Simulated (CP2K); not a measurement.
# C2H5Bi (BiH2(vinyl)), step by step

Wanted: a structure relaxation (PM6), then a short trajectory (PM6) of C2H5Bi (BiH2(vinyl)). 

Program for the calculation: CP2K 2026.2.

4 further runs of the same task are left out: 1 that didn't finish, 3 set aside as unsound or not needed.

## (1) Starting point

C2H5Bi: 8 atoms, total charge 0, spin state singlet. As SMILES, `[H][Bi]([H])[CH]=C`. Geometry: a GFN2-xTB relaxation, a rough one for these elements and not checked as a minimum. This is one conformer, not always the lowest. The run starts from this shape.

Bond lengths: Bi1–C4 2.253 Å, C4–C5 1.316 Å, Bi1–H2 1.778 Å, Bi1–H3 1.778 Å, C4–H6 1.078 Å, C5–H7 1.080 Å, C5–H8 1.082 Å. Angles: Bi1–C4–C5 124.0°, Bi1–C4–H6 115.7°, C5–C4–H6 120.3°, H2–Bi1–C4 90.7°, H3–Bi1–C4 91.1°, C4–C5–H7 122.3°, C4–C5–H8 122.6°, H2–Bi1–H3 88.1°, H7–C5–H8 115.1°.

## (2) A geometry optimisation at PM6 (run 1)

mol.inp

```
&global
    project mol
    run_type GEO_OPT
    print_level LOW
&end global

&force_eval
    method QUICKSTEP
    &dft
        &qs
            method PM6
            eps_default 1.0E-10
            &se
                &coulomb
                    cutoff [angstrom] 50
                    rc_range [angstrom] 0
                &end coulomb
                &exchange
                    cutoff [angstrom] 50
                    rc_range [angstrom] 0
                &end exchange
            &end se
        &end qs
        &poisson
            periodic NONE
            poisson_solver ANALYTIC
        &end poisson
        &scf
            scf_guess ATOMIC
            eps_scf 1.0E-07
            max_scf 100
            added_mos 2
            &diagonalization
                algorithm STANDARD
            &end diagonalization
            &mixing
                method DIRECT_P_MIXING
                alpha 0.4
            &end mixing
        &end scf
        &print
            &moments
                periodic F
                reference COM
                max_moment 1
            &end moments
            &mulliken OFF
            &end mulliken
            &hirshfeld OFF
            &end hirshfeld
        &end print
    &end dft
    &subsys
        &cell
            abc 11.3 12.8 10.7
            periodic NONE
        &end cell
        &coord
            Bi     5.861090     7.587725     6.244370
            H      7.297020     7.538055     5.196970
            H      5.166020     8.790285     5.134880
            C      4.919580     5.905875     5.078290
            C      4.445100     4.806155     5.624550
            H      4.878490     6.043905     4.009920
            H      4.471000     4.634085     6.690080
            H      4.002980     4.009715     5.041260
        &end coord
    &end subsys
&end force_eval

&motion
    &geo_opt
        optimizer BFGS
        max_iter 100
        max_force 4.5E-04
        rms_force 3.0E-04
    &end geo_opt
    &print
        &trajectory
            &each
                geo_opt 1
            &end each
        &end trajectory
        &forces ON
            &each
                geo_opt 1
            &end each
        &end forces
        &restart OFF
        &end restart
        &restart_history OFF
        &end restart_history
    &end print
&end motion
```

Launch:

```bash
OMP_NUM_THREADS=1 cp2k.psmp -i mol.inp > mol.out 2>&1
```

What it wrote:

```text
CP2K| version string:                                       CP2K version 2026.2
[...]
 GLOBAL| Method name                                                        CP2K
[...]
 GLOBAL| Run type                                                        GEO_OPT
[...]
                             - Atoms:                                          8
[...]
                             - Spherical basis functions:                     17
[...]
 Number of electrons:                                                         18
[...]
     1 P_Mix/Diag. 0.40E+00    0.0     0.81417494       -11.3850135407 -1.14E+01
[...]
  *** SCF run converged in    16 steps ***
[...]
 ENERGY| Total FORCE_EVAL ( QS ) energy [hartree]            -16.114190479360602
[...]
 OPT| Step number                                                              0
[...]
 OPT| Total energy [hartree]                                      -16.1141904794
[...]
 OPT| Step number                                                              7
[...]
 OPT| Total energy [hartree]                                      -16.1203349854
[...]
 OPT| Step number                                                              8
[...]
 OPT| Total energy [hartree]                                      -16.1203361835
[...]
 ***                    GEOMETRY OPTIMIZATION COMPLETED                      ***
[...]
    14 DIIS/Diag.  0.54E-07    0.0     0.00000003       -16.1203361835 -3.55E-14
  *** SCF run converged in    14 steps ***
  Core-core repulsion energy [eV]:                            752.49663464152434
  Core Hamiltonian energy [eV]:                              -687.69776233713253
  Two-electron integral energy [eV]:                        -1006.91105617868959
  Electronic energy [eV]:                                   -1191.15329042647750
  Total energy [eV]:                                         -438.65665578495293
  Atomic reference energy [eV]:                               441.04454222330236
  Heat of formation [kcal/mol]:                                55.06597379156732
[...]
 SE_DIPOLE| Moment [Debye]         -0.74853055      -1.25366548       0.33845692
 SE_DIPOLE| Derivative [a.u.]       0.00000000       0.00000000       0.00000000
 ENERGY| Total FORCE_EVAL ( QS ) energy [hartree]            -16.120336183463277
[...]
```

Run time: 0.46 s. Hardware: 1 thread of Arm Neoverse V1, shared host.

Steps, from the record of the run:

```csv
step,energy from the first frame kept (eV),largest force (eV/Å)
1,0.0000,0.3831
2,-0.0451,0.2177
3,-0.0486,0.0800
4,-0.0502,0.0750
5,-0.0509,0.0615
6,-0.0511,0.0391
7,-0.0512,0.0180
8,-0.0513,0.0117
9,-0.0513,0.0117
```

After the run. Bond lengths: Bi1–C4 2.295 Å, C4–C5 1.331 Å, Bi1–H2 1.817 Å, Bi1–H3 1.818 Å, C4–H6 1.100 Å, C5–H7 1.082 Å, C5–H8 1.085 Å. Angles: Bi1–C4–C5 127.1°, Bi1–C4–H6 116.3°, C5–C4–H6 116.5°, H2–Bi1–C4 94.2°, H3–Bi1–C4 94.5°, C4–C5–H7 125.8°, C4–C5–H8 122.5°, H2–Bi1–H3 97.1°, H7–C5–H8 111.7°.

## (3) Molecular dynamics at PM6 (NVE dynamics) (run 2)

cp2k_ase.py

```python
import numpy as np
from ase import Atoms
from ase.calculators.cp2k import CP2K
from ase import units
from ase.md.verlet import VelocityVerlet
from ase.md.velocitydistribution import MaxwellBoltzmannDistribution, Stationary, ZeroRotation

atoms = Atoms(['Bi', 'H', 'H', 'C', 'C', 'H', 'H', 'H'],
              positions=[(5.898892, 7.656530, 6.180168),
                         (7.448670, 7.551427, 5.236668),
                         (5.096168, 8.924070, 5.153774),
                         (4.915547, 5.893417, 5.088825),
                         (4.432671, 4.779752, 5.633676),
                         (4.835442, 5.980249, 3.995681),
                         (4.430912, 4.541348, 6.689390),
                         (3.982998, 3.989028, 5.042231)])
atoms.set_cell([11.5, 12.9, 10.7])
atoms.center()
cp2k_input = """
&FORCE_EVAL
  METHOD QUICKSTEP
  &DFT
    &QS
      METHOD PM6
      EPS_DEFAULT 1.0E-10
      &SE
        &COULOMB
          CUTOFF [angstrom] 50
          RC_RANGE [angstrom] 0
        &END COULOMB
        &EXCHANGE
          CUTOFF [angstrom] 50
          RC_RANGE [angstrom] 0
        &END EXCHANGE
      &END SE
    &END QS
    ! cluster boundary conditions
    &POISSON
      PERIODIC NONE
      POISSON_SOLVER ANALYTIC
    &END POISSON
    ! self-consistent field
    &SCF
      SCF_GUESS ATOMIC
      EPS_SCF 1.0E-07
      MAX_SCF 100
      ADDED_MOS 2
      &DIAGONALIZATION
        ALGORITHM STANDARD
      &END DIAGONALIZATION
      &MIXING
        METHOD DIRECT_P_MIXING
        ALPHA 0.4
      &END MIXING
    &END SCF
    ! extra output
    &PRINT
      &MOMENTS
        PERIODIC F
        REFERENCE COM
        MAX_MOMENT 1
      &END MOMENTS
      &MULLIKEN OFF
      &END MULLIKEN
      &HIRSHFELD OFF
      &END HIRSHFELD
    &END PRINT
  &END DFT
  &SUBSYS
  &END SUBSYS
&END FORCE_EVAL
"""
calc = CP2K(command="cp2k.psmp -s", label="qs", inp=cp2k_input, basis_set=None, basis_set_file=None, potential_file=None, pseudo_potential=None, xc=None, cutoff=None, max_scf=None, charge=None, uks=False,
            force_eval_method=None, print_level="LOW", poisson_solver=None, stress_tensor=False)
atoms.calc = calc
MaxwellBoltzmannDistribution(atoms, temperature_K=100, rng=np.random.default_rng(8628))
Stationary(atoms)
ZeroRotation(atoms)
dyn = VelocityVerlet(atoms, timestep=1 * units.fs, trajectory="md.traj")
def report():
    print(f"{dyn.nsteps:4d} {atoms.get_potential_energy():16.6f} {atoms.get_kinetic_energy():10.6f} {atoms.get_temperature():8.1f}")
dyn.attach(report)
print("step   Epot/eV   Ekin/eV   T/K")
dyn.run(50)
```

Launch:

```bash
OMP_NUM_THREADS=1 python cp2k_ase.py
```

What it wrote:

```text
cp2k_ase.py:76: DeprecationWarning: Use thermalize_momenta
  MaxwellBoltzmannDistribution(atoms, temperature_K=100, rng=np.random.default_rng(8628))
step   Epot/eV   Ekin/eV   T/K
   0      -438.656656   0.076563     74.0
   1      -438.650390   0.070574     68.2
   2      -438.635683   0.056434     54.6
   3      -438.621099   0.042272     40.9
   4      -438.613100   0.034287     33.2
   5      -438.612038   0.032935     31.9
   6      -438.613635   0.034272     33.1
   7      -438.613988   0.034636     33.5
   8      -438.613214   0.034069     32.9
   9      -438.614310   0.035259     34.1
  10      -438.618592   0.039323     38.0
  11      -438.622798   0.043161     41.7
  12      -438.621496   0.041717     40.3
  13      -438.612697   0.033211     32.1
  14      -438.600914   0.021958     21.2
  15      -438.594172   0.015543     15.0
  16      -438.597404   0.018613     18.0
  17      -438.608152   0.028839     27.9
  18      -438.618513   0.038756     37.5
  19      -438.621712   0.041945     40.6
  20      -438.617508   0.038133     36.9
  21      -438.611699   0.032732     31.7
  22      -438.610401   0.031500     30.5
  23      -438.614658   0.035481     34.3
  24      -438.620397   0.040927     39.6
  25      -438.623236   0.043752     42.3
  26      -438.622914   0.043672     42.2
  27      -438.622999   0.043962     42.5
  28      -438.626522   0.047395     45.8
  29      -438.632126   0.052657     50.9
  30      -438.634669   0.054915     53.1
  31      -438.629951   0.050279     48.6
  32      -438.619305   0.040082     38.8
  33      -438.609549   0.030794     29.8
  34      -438.607730   0.029055     28.1
  35      -438.615039   0.035972     34.8
  36      -438.625564   0.045964     44.4
  37      -438.631232   0.051395     49.7
  38      -438.628373   0.048743     47.1
  39      -438.620010   0.040792     39.4
  40      -438.612308   0.033333     32.2
  41      -438.608974   0.029913     28.9
  42      -438.608808   0.029504     28.5
  43      -438.608253   0.028863     27.9
  44      -438.606089   0.026904     26.0
  45      -438.605399   0.026508     25.6
  46      -438.610495   0.031626     30.6
  47      -438.621607   0.042362     41.0
  48      -438.633061   0.053324     51.6
  49      -438.637498   0.057588     55.7
  50      -438.632373   0.052776     51.0
```

qs.out:

```text
CP2K| version string:                                       CP2K version 2026.2
 CP2K| Input file name                                                    qs.inp

[... 114 lines left out ...]
 SE_DIPOLE| Moment [a.u.]          -0.29449375      -0.49322991       0.13315981
[... 48 lines left out ...]
 SE_DIPOLE| Derivative [a.u.]       0.00000000       0.00000000       0.00000000
[... 78 lines left out ...]
  *** SCF run converged in    14 steps ***
[... 55 lines left out ...]
  Heat of formation [kcal/mol]:                                56.07039675766268
[... 48 lines left out ...]
 SE_DIPOLE| Moment [a.u.]          -0.29651517      -0.49578699       0.10323430
[... 47 lines left out ...]
 SE_DIPOLE| Derivative [a.u.]       0.00000000       0.00000000       0.00000000
[... 73 lines left out ...]
  *** SCF run converged in    10 steps ***
[... 6 lines left out ...]
  Total energy [eV]:                                         -438.61321413473246

  Atomic reference energy [eV]:                               441.04454222330236
  Heat of formation [kcal/mol]:                                56.06776212374425

 SE_DIPOLE| Dipole type                                             non-periodic
 SE_DIPOLE| Moment [a.u.]          -0.29557285      -0.50789609       0.09471424
 SE_DIPOLE| Moment [Debye]         -0.75127118      -1.29094297       0.24073956
 SE_DIPOLE| Derivative [a.u.]       0.00000000       0.00000000       0.00000000

 ENERGY| Total FORCE_EVAL ( QS ) energy [hartree]            -16.118739732123373

 Extrapolation method: ASPC

 Number of electrons:                                                         18
 Number of occupied orbitals:                                                  9
 Number of molecular orbitals:                                                11

 Number of orbital functions:                                                 17
 Number of independent orbital functions:                                     17

 SCF WAVEFUNCTION OPTIMIZATION

  Step     Update method      Time    Convergence         Total energy    Change
  -------------------------------------------------------------
```

Wall time 2 s (1 thread of Arm Neoverse V1, shared host).

The path in brief:

```csv
step,potential energy change (eV),largest force (eV/Å),temperature (K)
0,0.0000,0.0117,74
3,0.0356,1.1581,41
6,0.0430,1.5101,33
9,0.0423,1.0464,34
12,0.0352,1.0786,40
15,0.0625,1.8239,15
18,0.0381,0.6618,37
21,0.0450,1.1483,32
24,0.0363,1.5515,40
27,0.0337,0.8332,43
30,0.0220,0.7404,53
33,0.0471,1.6563,30
36,0.0311,0.9785,44
39,0.0366,0.7758,39
42,0.0478,1.5370,29
45,0.0513,1.3968,26
48,0.0236,0.4812,52
50,0.0243,1.2743,51
```

## (4) Summary of results

```
                                      quantity          value
           run 1, PM6: total energy at the end   -16.12034 Eh
                     run 1, PM6: dipole moment         1.50 D
                 run 1, PM6: heat of formation  55.1 kcal/mol
run 2, PM6: potential energy of the last frame   -16.11944 Eh
```

The optimisation (run 1, PM6) took 8 steps. The run spans only 50 fs, so it is not equilibrated: the temperature averages 40 K over its second half, against 74 K at the start, as kinetic energy flows into the vibrations of a start near a minimum.
